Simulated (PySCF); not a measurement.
# methyl 2-methylbutyrate (C6H12O2): a tour of settings, part 2 of 3

PySCF 2.14.0. Atoms count from 0.

## Step 4: Indirect couplings: HCTH407/pcSseg-1 in tetrahydrofuran

Job settings and geometry (Å):

```
{"job": {"kind": "j", "xc": "HCTH407", "basis": "pcSseg-1", "solvent": "tetrahydrofuran"}, "charge": 0, "multiplicity": 1}
C     -1.736772    -1.568167    -0.200795
C     -1.709832    -0.113722     0.252476
C     -0.487742     0.632117    -0.291011
C     -0.544068     2.120757     0.061121
C      0.774541     0.055969     0.320348
O      0.959445    -0.124420     1.494637
O      1.689416    -0.204774    -0.622472
C      2.936268    -0.722975    -0.178809
H     -0.864508    -2.100040     0.172733
H     -2.626519    -2.066374     0.176536
H     -1.740581    -1.633096    -1.287185
H     -1.683896    -0.071142     1.342845
H     -2.614192     0.393911    -0.089204
H     -0.424817     0.512554    -1.376150
H     -0.545544     2.246327     1.141455
H      0.316319     2.643562    -0.350720
H     -1.448432     2.567957    -0.344767
H      3.249706    -0.217474     0.736764
H      3.648704    -0.547120    -0.981302
H      2.847355    -1.793170     0.020463
```

Level: HCTH407/pcSseg-1 indirect spin-spin coupling, non-relativistic, IEF-PCM tetrahydrofuran.

The program printed:

```text
coarse grid: 16128 points
cycle   1  E = -385.9569387838  dE =  7.638e-01  |g| = 1.061e+00  |ddm| = 3.831e+00
cycle   2  E = -385.3082777241  dE =  6.487e-01  |g| = 2.071e+00  |ddm| = 2.327e+00
cycle   3  E = -386.1382571646  dE = -8.300e-01  |g| = 4.706e-01  |ddm| = 1.784e+00
cycle   4  E = -386.1824863476  dE = -4.423e-02  |g| = 1.263e-01  |ddm| = 3.939e-01
cycle   5  E = -386.1844685666  dE = -1.982e-03  |g| = 6.413e-02  |ddm| = 1.015e-01
cycle   6  E = -386.1853253376  dE = -8.568e-04  |g| = 1.160e-02  |ddm| = 5.377e-02
cycle   7  E = -386.1853527710  dE = -2.743e-05  |g| = 3.811e-03  |ddm| = 1.164e-02
cycle   8  E = -386.1853560348  dE = -3.264e-06  |g| = 8.435e-04  |ddm| = 3.868e-03
final grid: 154128 points
cycle   9  E = -386.2584351947  dE = -1.554e-04  |g| = 1.173e-02  |ddm| = 5.917e-02
cycle  10  E = -386.2583753189  dE =  5.988e-05  |g| = 2.075e-02  |ddm| = 2.340e-02
cycle  11  E = -386.2584652948  dE = -8.998e-05  |g| = 2.508e-03  |ddm| = 1.468e-02
cycle  12  E = -386.2584665466  dE = -1.252e-06  |g| = 4.435e-04  |ddm| = 1.765e-03
cycle  13  E = -386.2584665413  dE =  5.353e-09  |g| = 4.791e-04  |ddm| = 5.679e-04
cycle  14  E = -386.2584665845  dE = -4.327e-08  |g| = 6.326e-05  |ddm| = 3.306e-04
cycle  15  E = -386.2584665853  dE = -7.662e-10  |g| = 1.644e-05  |ddm| = 6.249e-05
converged SCF energy = -386.2584665853

Indirect spin-spin couplings (Hz)
  i      j    bonds     total        FC       PSO       DSO        SD
  0 C    1 C    1     43.175    43.273    -0.293     0.195         -
  0 C    2 C    2     -0.764    -0.572    -0.232     0.040         -
  0 C    3 C    3      4.955     5.007     0.009    -0.061         -
  0 C    4 C    3      0.696     0.670    -0.044     0.070         -
  0 C    8 H    1    130.289   128.290     1.265     0.734         -
  0 C    9 H    1    129.058   127.085     1.331     0.642         -
  0 C   10 H    1    130.877   128.893     1.296     0.688         -
  0 C   11 H    2     -3.617    -3.585     0.100    -0.132         -
  0 C   12 H    2     -3.680    -3.623     0.112    -0.169         -
  0 C   13 H    3      2.380     2.358    -0.100     0.121         -
  0 C   14 H    4     -0.283    -0.236     0.183    -0.231         -
  0 C   15 H    4      1.105     1.151     0.252    -0.299         -
  0 C   16 H    4     -0.275    -0.230     0.153    -0.197         -
  1 C    2 C    1     45.190    45.587    -0.670     0.273         -
  1 C    3 C    2     -0.554    -0.381    -0.200     0.027         -
  1 C    4 C    2     -2.631    -2.525    -0.205     0.099         -
  1 C    5 O    3     -0.651    -0.840     0.197    -0.009         -
  1 C    6 O    3     -1.246    -1.268     0.003     0.019         -
  1 C    7 C    4      0.398     0.409     0.048    -0.060         -
  1 C    8 H    2     -3.722    -3.734     0.099    -0.087         -
  1 C    9 H    2     -2.528    -2.513     0.132    -0.147         -
  1 C   10 H    2     -3.779    -3.782     0.128    -0.125         -
  1 C   11 H    1    136.262   134.457     0.813     0.992         -
  1 C   12 H    1    136.348   134.488     0.927     0.933         -
  1 C   13 H    2     -2.913    -2.912     0.001    -0.001         -
  1 C   14 H    3      1.768     1.765    -0.094     0.096         -
  1 C   15 H    3      8.504     8.593     0.299    -0.387         -
  1 C   16 H    3      2.049     2.045    -0.086     0.090         -
  1 C   19 H    5      0.212     0.244     0.099    -0.131         -
  2 C    3 C    1     42.563    42.667    -0.346     0.242         -
  2 C    4 C    1     67.448    68.786    -1.726     0.388         -
  2 C    5 O    2     -0.704    -1.689     0.970     0.015         -
  2 C    6 O    2    -17.679   -18.075     0.429    -0.033         -
  2 C    7 C    3      2.090     2.133     0.038    -0.081         -
  2 C    8 H    3      1.499     1.519    -0.144     0.125         -
  2 C    9 H    3      9.266     9.346     0.265    -0.345         -
  2 C   10 H    3      2.035     2.023    -0.143     0.155         -
  2 C   11 H    2     -4.047    -4.125    -0.004     0.082         -
  2 C   12 H    2     -2.611    -2.603    -0.054     0.046         -
  2 C   13 H    1    143.319   141.496     0.571     1.252         -
  2 C   14 H    2     -4.024    -4.118     0.080     0.014         -
  2 C   15 H    2     -2.717    -2.720     0.013    -0.009         -
  2 C   16 H    2     -2.951    -2.992     0.056    -0.014         -
  2 C   17 H    4     -0.536    -0.460     0.179    -0.254         -
  2 C   18 H    4     -0.387    -0.345     0.231    -0.273         -
  2 C   19 H    4     -0.606    -0.544     0.184    -0.246         -
  3 C    4 C    2     -3.567    -3.421    -0.240     0.094         -
  3 C    5 O    3     -0.657    -0.797     0.134     0.006         -
  3 C    6 O    3     -0.254    -0.230    -0.032     0.007         -
  3 C    8 H    4     -0.365    -0.314     0.201    -0.252         -
  3 C    9 H    4      0.460     0.500     0.237    -0.277         -
  3 C   10 H    4     -0.330    -0.289     0.158    -0.198         -
  3 C   11 H    3      1.390     1.394    -0.063     0.059         -
  3 C   12 H    3      2.667     2.659    -0.090     0.099         -
  3 C   13 H    2     -3.946    -3.937     0.060    -0.070         -
  3 C   14 H    1    133.481   131.639     1.089     0.754         -
  3 C   15 H    1    130.595   128.687     1.187     0.721         -
  3 C   16 H    1    133.191   131.328     1.161     0.702         -
  3 C   19 H    5      0.353     0.399     0.225    -0.271         -
  4 C    5 O    1      4.790    -7.219    12.150    -0.142         -
  4 C    6 O    1     25.467    18.338     7.323    -0.193         -
  4 C    7 C    2     -2.965    -2.602    -0.346    -0.017         -
  4 C    9 H    4     -0.273    -0.271     0.163    -0.165         -
  4 C   11 H    3      2.238     2.383    -0.438     0.293         -
  4 C   12 H    3      8.635     8.658     0.243    -0.266         -
  4 C   13 H    2     -6.622    -6.445    -0.463     0.287         -
  4 C   14 H    3      2.149     2.192    -0.327     0.284         -
  4 C   15 H    3      1.654     1.553    -0.210     0.311         -
  4 C   16 H    3      8.506     8.503     0.273    -0.269         -
  4 C   17 H    3      3.084     3.448    -0.483     0.119         -
  4 C   18 H    3      6.674     6.820     0.361    -0.508         -
  4 C   19 H    3      1.520     1.733    -0.120    -0.093         -
  5 O    7 C    3     -1.970    -2.244     0.278    -0.005         -
  5 O    8 H    5     -0.329    -0.186    -0.009    -0.134         -
  5 O   13 H    3     -0.764    -1.143     0.072     0.307         -
  5 O   16 H    4     -0.272    -0.319    -0.146     0.193         -
  5 O   18 H    4     -0.198    -0.411    -0.027     0.240         -
  5 O   19 H    4     -0.201    -0.401     0.206    -0.006         -
  6 O    7 C    1     11.193    12.247    -0.930    -0.124         -
  6 O    8 H    5     -0.237    -0.232     0.101    -0.106         -
  6 O    9 H    5     -0.188    -0.210    -0.102     0.124         -
  6 O   11 H    4      0.232     0.166    -0.081     0.147         -
  6 O   12 H    4     -1.285    -1.300    -0.145     0.160         -
  6 O   13 H    3     -0.883    -0.932     0.280    -0.231         -
  6 O   16 H    4     -0.510    -0.524    -0.129     0.143         -
  6 O   17 H    2     -0.066     0.597    -0.759     0.096         -
  6 O   18 H    2    -10.455    -9.941    -0.557     0.043         -
  6 O   19 H    2     -0.435     0.094    -0.616     0.087         -
  7 C   12 H    5      0.289     0.336     0.254    -0.302         -
  7 C   13 H    4      0.365     0.439     0.216    -0.290         -
  7 C   16 H    5      0.156     0.202     0.248    -0.293         -
  7 C   17 H    1    143.576   142.512     0.244     0.820         -
  7 C   18 H    1    146.308   145.245     0.329     0.734         -
  7 C   19 H    1    146.181   145.077     0.325     0.779         -
  8 H    9 H    2    -11.240   -11.151     2.392    -2.481         -
  8 H   10 H    2    -10.090   -10.035     2.296    -2.351         -
  8 H   11 H    3      2.271     2.309     0.057    -0.095         -
  8 H   12 H    3     10.598    10.985     2.309    -2.695         -
  8 H   13 H    4     -0.240    -0.196     0.098    -0.143         -
  8 H   15 H    5     -0.252    -0.098     0.929    -1.083         -
  8 H   19 H    7      0.209     0.060    -0.938     1.087         -
  9 H   10 H    2    -10.899   -10.778     2.502    -2.622         -
  9 H   11 H    3      1.783     1.869     0.267    -0.352         -
  9 H   12 H    3      2.199     2.295     0.270    -0.366         -
  9 H   13 H    4     -0.469    -0.275     1.146    -1.341         -
  9 H   14 H    5     -0.202    -0.081     0.749    -0.870         -
  9 H   16 H    5     -0.162    -0.048     0.686    -0.800         -
 10 H   11 H    3     10.356    10.736     2.313    -2.693         -
 10 H   12 H    3      1.905     2.008     0.339    -0.441         -
 10 H   13 H    4      0.245    -0.034    -1.518     1.797         -
 10 H   15 H    5     -0.215    -0.097     0.740    -0.859         -
 11 H   12 H    2    -12.141   -12.159     1.959    -1.941         -
 11 H   13 H    3      8.651     8.980     2.202    -2.530         -
 11 H   14 H    4      0.244     0.015    -1.326     1.555         -
 11 H   15 H    4     -0.518    -0.306     1.237    -1.448         -
 11 H   16 H    4     -0.344    -0.248     0.358    -0.454         -
 11 H   18 H    6     -0.158     0.024     0.910    -1.092         -
 12 H   13 H    3      1.228     1.249     0.229    -0.250         -
 12 H   14 H    4     -0.293    -0.231     0.162    -0.224         -
 12 H   15 H    4     -0.292    -0.093     1.201    -1.400         -
 12 H   16 H    4      0.176    -0.064    -1.390     1.629         -
 12 H   17 H    6     -0.199    -0.026     0.930    -1.103         -
 12 H   18 H    6     -0.169    -0.010     0.872    -1.031         -
 12 H   19 H    6     -0.161    -0.006     0.807    -0.963         -
 13 H   14 H    3      9.802    10.138     2.246    -2.582         -
 13 H   15 H    3      2.168     2.165    -0.009     0.012         -
 13 H   16 H    3      2.110     2.142     0.195    -0.227         -
 13 H   17 H    5     -0.246    -0.032     1.059    -1.274         -
 13 H   19 H    5     -0.163    -0.008     0.708    -0.863         -
 14 H   15 H    2    -10.725   -10.654     2.284    -2.355         -
 14 H   16 H    2    -10.805   -10.718     2.342    -2.429         -
 14 H   18 H    6     -0.161    -0.007     0.730    -0.884         -
 14 H   19 H    6     -0.196    -0.030     0.802    -0.968         -
 15 H   16 H    2    -11.205   -11.101     2.394    -2.498         -
 15 H   19 H    6     -0.186    -0.027     0.812    -0.970         -
 16 H   17 H    6     -0.168    -0.016     0.802    -0.955         -
 16 H   19 H    6     -0.180    -0.005     0.949    -1.124         -
 17 H   18 H    2     -8.797    -8.554     2.382    -2.625         -
 17 H   19 H    2     -9.044    -8.893     2.149    -2.300         -
 18 H   19 H    2     -8.477    -8.239     2.441    -2.679         -
```

It took 23 s on 1 thread of Arm Neoverse V1, shared host; peak memory 0.83 GiB.

The basis is not made for couplings: without tight functions at the nuclei these values are rough.

In short: J(C7,H17) 145.4 Hz, J(C2,H13) 143.3 Hz, J(C1,H12) 136.3 Hz (means over like pairs).

## Step 5: TDDFT and polarisability: OPBE/cc-pVDZ-PP

The job, as its differences from that of step 4:

```diff
@@ -1,2 +1,2 @@
-{"job": {"kind": "j", "xc": "HCTH407", "basis": "pcSseg-1", "solvent": "tetrahydrofuran"}, "charge": 0, "multiplicity": 1}
+{"job": {"kind": "uv", "xc": "OPBE", "basis": "cc-pVDZ-PP", "nstates": 12, "ntriplets": 5, "tda": true, "scf": {"level_shift": 0.9, "max_cycle": 68}}, "charge": 0, "multiplicity": 1}
 C     -1.736772    -1.568167    -0.200795
```

Level: OPBE/cc-pVDZ-PP.

The program printed:

```text
KeyError: 'Element c (Z=6) not found in basis cc-pVDZ-PP version 0'
```

It took 0.01 s on 1 thread of Arm Neoverse V1, shared host.

**What went wrong.** The basis cc-pVDZ-PP has no functions for an element of the molecule, so the input was refused before any integral. The remedy is to choose a basis that covers all elements.

(Part 2 of 3 ends here.)
